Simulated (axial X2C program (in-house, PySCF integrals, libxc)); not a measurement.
# All-electron X2C curves of TeSb, part 2 of 2

Computed with an in-house X2C program for linear molecules on PySCF integrals; all-electron X2C, Te dyall-cv3z, Sb dyall-cv3z.

## Step 9: PBE0, 2c

State followed: Ω = 1/2 (excess of +ω over −ω: ω = 1/2). The scan is laid around 2.543 Å, a first estimate of the minimum, and this SCF restarts from the orbitals of the search.

The SCF at the reference distance of 2.543 Å:

```text
two-component X2C + atomic mean field  PBE0
basis functions 248  fitting functions 1280  grid points 5802
iter        total energy     max residual
   1     -13268.437554696     1.43e-05
   2     -13268.437554706     2.47e-05
   3     -13268.437554713     7.78e-06
   4     -13268.437554721     6.22e-06
   5     -13268.437554736     2.32e-06
   6     -13268.437554737     8.86e-07
converged
one-electron -19309.30902363  Coulomb 5845.79563361  exact exchange -85.97714439  xc functional -262.98640338  nuclear repulsion 551.85920698  atomic mean-field constant -7.81982393
```

Along the bond, energies from the lowest point:

```csv
R (Å),E (eV),μ (D),HOMO (eV),LUMO (eV),iterations
2.212,1.2948,0.33,-5.02,-3.03,13
2.314,0.5239,0.58,-5.20,-3.20,13
2.390,0.2009,0.78,-5.33,-3.33,13
2.467,0.0396,0.97,-5.45,-3.46,13
2.543,0.0000,1.15,-5.56,-3.58,6
2.632,0.0636,1.34,-5.68,-3.70,14
2.721,0.2026,1.47,-5.78,-3.78,14
2.835,0.4344,1.55,-5.87,-3.82,14
2.975,0.7458,1.61,-5.94,-3.82,13
3.179,1.1940,1.72,-6.00,-3.78,13
```

Dipoles are positive if Sb is the positive end.

Outer spinors at the reference distance:

```
   ω  occupied  ε (eV)              atomic character     λ mixture
-1/2       yes  -17.72   58% Te s, 28% Sb s, 7% Sb p        100% σ
 1/2       yes  -17.52   63% Te s, 22% Sb s, 8% Sb p        100% σ
-1/2       yes  -14.08  54% Sb s, 24% Te s, 12% Te p        100% σ
 1/2       yes  -13.39  57% Sb s, 20% Te s, 15% Te p        100% σ
-1/2       yes   -8.16   50% Te p, 39% Sb p, 6% Sb s   95% σ, 5% π
 1/2       yes   -8.02   58% Te p, 33% Sb p, 5% Sb s  61% σ, 39% π
 1/2       yes   -7.86   50% Sb p, 43% Te p, 3% Sb s  63% π, 37% σ
-1/2       yes   -7.31   67% Te p, 28% Sb p, 3% Sb d   96% π, 4% σ
-3/2       yes   -7.07            53% Te p, 43% Sb p        100% π
 3/2       yes   -6.84   69% Te p, 27% Sb p, 3% Sb d        100% π
 1/2       yes   -5.56   53% Sb p, 40% Te p, 3% Sb d   98% π, 2% σ
-3/2        no   -3.58   52% Sb p, 40% Te p, 4% Sb d        100% π
-1/2        no   -3.34   69% Sb p, 24% Te p, 4% Te d   99% π, 1% σ
 3/2        no   -2.94   67% Sb p, 25% Te p, 4% Te d        100% π
-1/2        no   -0.78  37% Sb p, 25% Te p, 16% Sb d        100% σ
```

PBE0 fields in the half plane through the axis: z from -2.4 to 4.8 Å across, distance from the axis 0.15 to 2.25 Å upwards; Te lies at z = 0 and Sb at z = 2.543 Å; the ELF is damped to zero where the density is low.

log10 density (e/bohr³). Ten even steps from '0' (-4.26 ) to '9' (1.83 ):
```
0001122222222222222211100
0011222333332223332222110
0112233333333333333332211
1122334444443344444333221
1223344555444444554443321
1233445565554455665543322
1233456777655556776544322
1234456898655567987654332
```

ELF. Ten even steps from ' ' (0.00 ) to '@' (0.79 ):
```
        ..--========--::....::--========--..      
      ::==++######**++==------++**######**==::    
    ::==**%%@@@@@@%%##**====++**##%%@@@@%%**==..  
  ..--**%%@@@@@@@@@@%%##******####%%@@@@@@%%**--..
  ::==##@@@@@@##****##%%##**++======**%%@@@@##++..
  ::++%%@@%%++--------##%%**--::------++%%@@%%**::
..--**%%@@++--%%@@%%--==%%++::**@@@@**--##@@@@**--
..--**%%%%==**##@@##**--##==--@@**++@@==++@@@@##--
```

Re = 2.534 Å, ωe = 261.8 cm⁻¹, Be = 0.04191 cm⁻¹, De = 2.62 eV, μ = 1.13 D.

## Step 10: HF, 2c

The SCF at the reference distance of 2.543 Å:

```text
two-component X2C + atomic mean field  HF
basis functions 248  fitting functions 1280  grid points 5802
iter        total energy     max residual
   1     -13263.382584528     3.24e-01
   2     -13263.418922365     5.87e-03
   3     -13263.420861449     5.01e-03
   4     -13263.421751204     4.64e-03
   5     -13263.422620010     4.36e-03
   6     -13263.423370006     4.81e-03
   7     -13263.423402035     4.82e-03
   8     -13263.420446139     3.00e-03
   9     -13263.417984183     2.11e-03
  10     -13263.417496272     1.04e-03
  11     -13263.417154655     6.96e-04
  12     -13263.416793757     1.45e-03
  13     -13263.416756333     1.50e-03
  14     -13263.417542141     1.08e-03
  15     -13263.417662732     1.54e-03
  16     -13263.417088680     7.54e-04
  17     -13263.415976988     2.28e-03
  18     -13263.415747971     2.73e-03
  19     -13263.414467986     4.01e-03
  20     -13263.415035283     3.39e-03
  21     -13263.413547753     4.92e-03
  22     -13263.414088357     4.39e-03
  23     -13263.382584528     3.98e-01
  24     -13263.418930468     7.49e-03
  25     -13263.420973625     1.86e-02
  26     -13263.422489977     1.20e-02
  27     -13263.425528778     1.15e-02
  28     -13263.427644243     2.08e-02
  29     -13263.430739077     2.02e-02
  30     -13263.432128903     2.49e-03
  31     -13263.432323682     2.74e-03
  32     -13263.432416973     2.04e-03
  33     -13263.432436999     4.43e-04
  34     -13263.432441166     3.83e-04
  35     -13263.432442745     2.01e-04
  36     -13263.432443188     4.40e-05
  37     -13263.432443296     4.77e-05
  38     -13263.432443319     1.60e-05
  39     -13263.432443323     6.45e-06
  40     -13263.432443325     4.82e-06
  41     -13263.432443325     1.48e-06
converged
one-electron -19307.13131793  Coulomb 5843.74514972  exact exchange -344.08565817  xc functional 0.00000000  nuclear repulsion 551.85920698  atomic mean-field constant -7.81982393
```

Re = 2.685 Å, ωe = 184.8 cm⁻¹, ωexe = 0.811 cm⁻¹, Be = 0.03735 cm⁻¹, De = 0.594 eV, μ = 1.03 D.

## Step 11: M06, 2c

Output at 2.543 Å:

```text
two-component X2C + atomic mean field  M06
basis functions 248  fitting functions 1280  grid points 5802
iter        total energy     max residual
   1     -13269.362017160     1.36e-01
   2     -13269.369673594     8.16e-03
   3     -13269.362316435     2.00e-02
   4     -13269.371113961     3.47e-03
   5     -13269.371340069     1.70e-03
   6     -13269.371439676     1.02e-03
   7     -13269.371563742     4.84e-04
   8     -13269.371595294     1.59e-04
   9     -13269.371597694     4.06e-05
  10     -13269.371597934     3.40e-05
  11     -13269.371597957     8.23e-06
  12     -13269.371597959     1.22e-06
converged
one-electron -19308.83667880  Coulomb 5845.34834224  exact exchange -92.86481973  xc functional -257.05782472  nuclear repulsion 551.85920698  atomic mean-field constant -7.81982393
```

Re = 2.558 Å, ωe = 259.6 cm⁻¹, ωexe = 0.454 cm⁻¹, Be = 0.04113 cm⁻¹, De = 2.98 eV, μ = 0.98 D.

## Step 12: Correlated methods, 2c

Correlated methods: 11 electrons correlated (frozen shells, counted by type: Te 4 s, 3 p, 2 d; Sb 4 s, 3 p, 2 d), 307 virtual spinors in MP2, 110 natural virtuals in coupled cluster.

Output of the correlated part at 2.543 Å:

```text
correlated 11  virtual 307  natural virtual 110  E(MP2) -0.197964435  MP2 remainder -0.004707413
iter   CCSD correlation   residual
   1     -0.211411861   1.35e-01
   2     -0.219617653   7.19e-02
   3     -0.222822071   5.03e-02
   4     -0.226654101   3.78e-02
   5     -0.227903971   1.53e-02
   6     -0.228293578   5.56e-03
   7     -0.228378473   2.15e-03
   8     -0.228363944   9.77e-04
   9     -0.228364631   4.67e-04
  10     -0.228361812   2.27e-04
  11     -0.228362699   1.20e-04
  12     -0.228363105   5.55e-05
  13     -0.228363606   2.57e-05
  14     -0.228364115   1.11e-05
  15     -0.228364508   6.31e-06
  16     -0.228364811   3.48e-06
  17     -0.228364898   1.72e-06
  18     -0.228364960   9.16e-07
  19     -0.228364970   3.89e-07
(T) -0.013991394  T1 0.1059  D1 0.2734  max T2 0.130
```

MP2: No constants are quoted: the reference is strongly spin-contaminated.

CCSD: Re = 2.564 Å, ωe = 235.6 cm⁻¹, ωexe = 0.865 cm⁻¹, Be = 0.04095 cm⁻¹, De = 1.92 eV. T1 at Re = 0.074 (Lee–Taylor, the printed value over √2).

CCSD(T): Re = 2.559 Å, ωe = 247.9 cm⁻¹, ωexe = 0.818 cm⁻¹, Be = 0.0411 cm⁻¹, De = 2.14 eV. T1 at Re = 0.075 (Lee–Taylor, the printed value over √2).

## Step 13: A higher determinant, 2c

State: Ω = 3/2 (excess of +ω over −ω: ω = 3/2).

Output at the reference distance:

```text
two-component X2C + atomic mean field  PBE0
basis functions 248  fitting functions 1280  grid points 5802
iter        total energy     max residual
   1     -13268.421868138     8.93e-06
   2     -13268.421868150     8.08e-06
   3     -13268.421868153     5.47e-06
   4     -13268.421868160     9.04e-06
   5     -13268.421868163     4.22e-06
   6     -13268.421868166     2.45e-06
   7     -13268.421868167     7.20e-07
converged
one-electron -19308.94273368  Coulomb 5845.43812789  exact exchange -85.97526948  xc functional -262.98137595  nuclear repulsion 551.85920698  atomic mean-field constant -7.81982393
```

```csv
R (Å),E above the lowest PBE0 point (eV)
2.212,1.710
2.314,0.944
2.390,0.624
2.467,0.465
2.543,0.427
2.632,0.493
2.721,0.635
2.835,0.870
2.975,1.181
```

Re = 2.533 Å, ωe = 263.2 cm⁻¹, Be = 0.04196 cm⁻¹, μ = 1.12 D. Te = 0.43 eV. As a difference of two determinants it need not be a gap between pure terms.

## Step 14: The 2c curves together

Energy (eV) of the followed determinant, 2c, from each level's lowest point:

```csv
R (Å),PBE0,HF,MP2 (spin-contaminated),CCSD,CCSD(T),M06
2.212,1.295,1.723,1.075,n/a,n/a,1.485
2.314,0.524,0.901,0.401,0.606,0.619,0.640
2.390,0.201,0.507,0.171,0.256,0.261,0.271
2.467,0.040,0.248,0.048,0.069,0.068,0.072
2.543,0.000,0.092,0.000,0.000,0.000,0.000
2.632,0.064,0.007,0.013,0.023,0.031,0.037
2.721,0.203,0.000,0.080,0.118,0.141,0.165
2.835,0.434,0.066,0.229,0.296,0.342,0.417
2.975,0.746,0.202,0.489,n/a,n/a,0.795
3.179,1.194,0.382,0.912,n/a,n/a,1.369
```

The whole job took 5.9 min on 1 thread of Arm Neoverse V1, shared host; peak memory 1.1 GiB.

## Step 15: Constants

What follows sums up all 2 parts.

Lowest determinant that the search found at its distance, spin-free: M_S = 1/2, Λ = 1 (beyond closed shells: π+α).

Lowest determinant that the search found at its distance, 2c: Ω = 1/2 (excess of +ω over −ω: ω = 1/2).

```
Hamiltonian    level  Re (Å)  ωe (cm⁻¹)  De (eV)  μ (D)
  spin-free     PBE0   2.527      266.4     2.68   1.17
  spin-free       HF   2.683      187.3    0.617   1.12
  spin-free     CCSD   2.558      239.1     2.02    n/a
  spin-free  CCSD(T)   2.554      253.1     2.26    n/a
  spin-free      M06   2.551      263.5     3.24   0.99
         2c     PBE0   2.534      261.8     2.62   1.13
         2c       HF   2.685      184.8    0.594   1.03
         2c     CCSD   2.564      235.6     1.92    n/a
         2c  CCSD(T)   2.559      247.9     2.14    n/a
         2c      M06   2.558      259.6     2.98   0.98
```

Dipoles are positive if Sb is the positive end. No constants: spin-free MP2 (the reference is strongly spin-contaminated); 2c MP2 (the reference is strongly spin-contaminated). Spin-free ⟨S²⟩ is off its pure value at HF 1.55.

Time per point (s) on 1 thread of Arm Neoverse V1, shared host (2c runs; CCSD comes with the CCSD(T) run); the times are rough: PBE0 1.8, HF 2, CCSD(T) 12, M06 2.6.

In words: At CCSD(T), going from spin-free to two-component changes Re by +6 mÅ, ωe by -2.0 %, which is small (part of it comes from the scalar share of the two-electron terms). De moves by -0.12 eV; both De rest on single-determinant atoms, which can miss part of an open shell's spin–orbit lowering.

De refers to Te + Sb, each in the lowest determinant found, which need not be this curve's own limit. The state is a single determinant with fixed occupations, the lowest that a limited PBE0 search found. De is counted from the lowest determinant-based energies of the atoms at the same level, without counterpoise correction. Density functionals use the spin component along the axis (collinear). CCSD and (T) use frozen natural virtuals with an MP2 correction for the truncation. The meta-GGAs lack a current-density term, which matters for open shells with orbital currents, atoms included. The spin-free determinant is spin-contaminated at some levels. With the outer-core shells frozen, correlated bond lengths of heavy atoms tend to come out a few hundredths of an ångström too long. T1 at Re is 0.079 (Lee–Taylor), above the customary mark of 0.02.
